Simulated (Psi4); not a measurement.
**B3LYP/def2-SVP (core potential, sweep point 1) run of CH3I (methyl iodide)**

What is the vertical ionisation energy of CH3I (methyl iodide) at B3LYP/def2-SVP (core potential, sweep point 1)? 

The calculation is run with Psi4 1.11.

## (1) The system as given

CH3I: 5 atoms, total charge 0, spin state singlet. As SMILES, `CI`. Geometry: relaxed at PBE0-D4/def2-TZVP.

Bond lengths: C1–I2 2.129 Å, C1–H3 1.086 Å, C1–H4 1.086 Å, C1–H5 1.086 Å. Angles: I2–C1–H3 107.7°, I2–C1–H4 107.7°, I2–C1–H5 107.7°, H3–C1–H4 111.2°, H3–C1–H5 111.2°, H4–C1–H5 111.2°.

## (2) The energy at B3LYP/def2-SVP (core potential, sweep point 1)

Contents of job.inp:

```
memory 1.6 GB

molecule mol {
  0 1
  C     -0.044100    -0.162730     0.153180
  I      0.368060     1.358130    -1.278460
  H      0.760650    -0.889590     0.103440
  H     -0.088230     0.307420     1.130650
  H     -0.996380    -0.613220    -0.108810
  symmetry c1
}

set {
  basis def2-SVP
  puream true
  scf_type pk
  dft_radial_points 99
  dft_spherical_points 590
}

energy("b3lyp")
print_variables()
```

On the command line:

```
$ psi4 job.inp job.out -n 1
```

job.out:

```text
[...]
    !!!  WARNING: ECP capability is in beta. Please check occupations closely.  !!!
[...]
  Running in c1 symmetry.
[...]
  Nuclear repulsion =   61.822912910671484
[...]
  Multiplicity = 1
[...]
  Nalpha       = 17
  Nbeta        = 17
[...]
    Number of basis functions: 55
[...]
   @RKS iter   1:  -337.43708322967484   -2.85866e+00   1.16241e-02 ADIIS/DIIS
[...]
   @RKS iter   7:  -337.67364218265612   -2.47935e-07   4.70913e-07 DIIS
[...]
    Orbital Energies [Eh]
    ---------------------
    Doubly Occupied:
       1A    -10.232026     2A     -6.834800     3A     -4.862318
       4A     -4.846678     5A     -4.846678     6A     -1.910136
       7A     -1.905101     8A     -1.905101     9A     -1.891836
      10A     -1.891836    11A     -0.753734    12A     -0.640393
      13A     -0.442659    14A     -0.442657    15A     -0.360757
      16A     -0.254037    17A     -0.254037
[...]
  @RKS Final Energy:  -337.67364218265612
   => Energetics <=
    Nuclear Repulsion Energy =             61.8229129106714836
    One-Electron Energy =                -693.9195153818972130
    Two-Electron Energy =                 317.7972559241727026
    DFT Exchange-Correlation Energy =     -23.3742956356030795
    Empirical Dispersion Energy =           0.0000000000000000
    VV10 Nonlocal Energy =                  0.0000000000000000
    Total Energy =                       -337.6736421826561241
[...]
 Multipole Moments:
 ------------------------------------------------------------------------------------
     Multipole            Electronic (a.u.)      Nuclear  (a.u.)        Total (a.u.)
 ------------------------------------------------------------------------------------
 L = 1.  Multiply by 2.5417464519 to convert [e a0] to [Debye]
 Dipole X            :          4.3616367           -4.4814188           -0.1197821
 Dipole Y            :         16.0943054          -16.5362928           -0.4419874
 Dipole Z            :        -15.1501754           15.5662439            0.4160685
 Magnitude           :                                                    0.6187193
[...]
```

Run time: 8.1 s. Hardware: 1 thread of Intel Xeon at 2.70GHz, shared host; peak memory 0.64 GiB.

## (3) The doublet cation, same level

Contents of calc.inp:

```
memory 1.6 GB

molecule system {
  1 2
  C     -0.044100    -0.162730     0.153180
  I      0.368060     1.358130    -1.278460
  H      0.760650    -0.889590     0.103440
  H     -0.088230     0.307420     1.130650
  H     -0.996380    -0.613220    -0.108810
  units angstrom
  symmetry c1
}

set {
  reference            uks
  puream               true
  scf_type             pk
  dft_radial_points    99
  dft_spherical_points 590
  maxiter              100
}

e = energy('b3lyp/def2-SVP')
```

On the command line:

```
$ psi4 -i calc.inp -o calc.out -n 1
```

calc.out:

```text
[...]
    !!!  WARNING: ECP capability is in beta. Please check occupations closely.  !!!
[...]
  Running in c1 symmetry.
[...]
  Nuclear repulsion =   61.822912910671484
[...]
  Multiplicity = 2
[...]
  Nalpha       = 17
  Nbeta        = 16
[...]
    Number of basis functions: 55
[...]
   @UKS iter   1:  -337.16396281675321   -2.58554e+00   9.69479e-03 DIIS/ADIIS
[...]
   @UKS iter   8:  -337.31511849122239   -6.52379e-08   8.96959e-07 DIIS
[...]
   @S^2 Observed:                7.518635912E-01
[...]
    Orbital Energies [Eh]
    ---------------------
    Alpha Occupied:
       1A    -10.464654     2A     -7.157732     3A     -5.185523
       4A     -5.176818     5A     -5.161661     6A     -2.235088
       7A     -2.234032     8A     -2.221262     9A     -2.214801
      10A     -2.212332    11A     -1.032252    12A     -0.904176
      13A     -0.676593    14A     -0.666324    15A     -0.624385
      16A     -0.571646    17A     -0.532737
    Alpha Virtual:
      18A     -0.279006    19A     -0.115920    20A     -0.076288
      21A     -0.071872    22A      0.033814    23A      0.071037
      24A      0.092602    25A      0.117139    26A      0.130530
[...]
  @UKS Final Energy:  -337.31511849122239
   => Energetics <=
    Nuclear Repulsion Energy =             61.8229129106714836
    One-Electron Energy =                -684.0622066015203018
    Two-Electron Energy =                 308.0570128730149122
    DFT Exchange-Correlation Energy =     -23.1328376733884298
    Empirical Dispersion Energy =           0.0000000000000000
    VV10 Nonlocal Energy =                  0.0000000000000000
    Total Energy =                       -337.3151184912223925
[...]
 Multipole Moments:
 ------------------------------------------------------------------------------------
     Multipole            Electronic (a.u.)      Nuclear  (a.u.)        Total (a.u.)
 ------------------------------------------------------------------------------------
 L = 1.  Multiply by 2.5417464519 to convert [e a0] to [Debye]
 Dipole X            :          4.2857788           -4.4814188           -0.1956400
 Dipole Y            :         15.7910547          -16.5362928           -0.7452381
 Dipole Z            :        -14.8853446           15.5662439            0.6808993
 Magnitude           :                                                    1.0282406
[...]
```

It took 12 s on 1 thread of Intel Xeon at 2.70GHz, shared host; peak memory 0.64 GiB.

## (4) Results

Level: B3LYP/def2-SVP (core potential, sweep point 1).

```
                                          quantity          value
                        singlet CH3I: total energy  -337.67364 Eh
                       singlet CH3I: dipole moment         1.57 D
                         singlet CH3I: HOMO energy       -6.91 eV
                         singlet CH3I: LUMO energy       -0.76 eV
                       singlet CH3I: HOMO–LUMO gap        6.15 eV
                      doublet cation: total energy  -337.31512 Eh
doublet cation: HOMO energy (highest over α and β)      -14.19 eV
 doublet cation: LUMO energy (lowest over α and β)      -12.58 eV
                              doublet cation: ⟨S²⟩          0.752
vertical ionisation energy (to the doublet cation)       9.756 eV
```

What this shows: The vertical ionisation energy comes to 9.76 eV (225 kcal/mol). −ε(HOMO) before ionisation, 6.91 eV, is 2.84 eV below this ionisation energy.
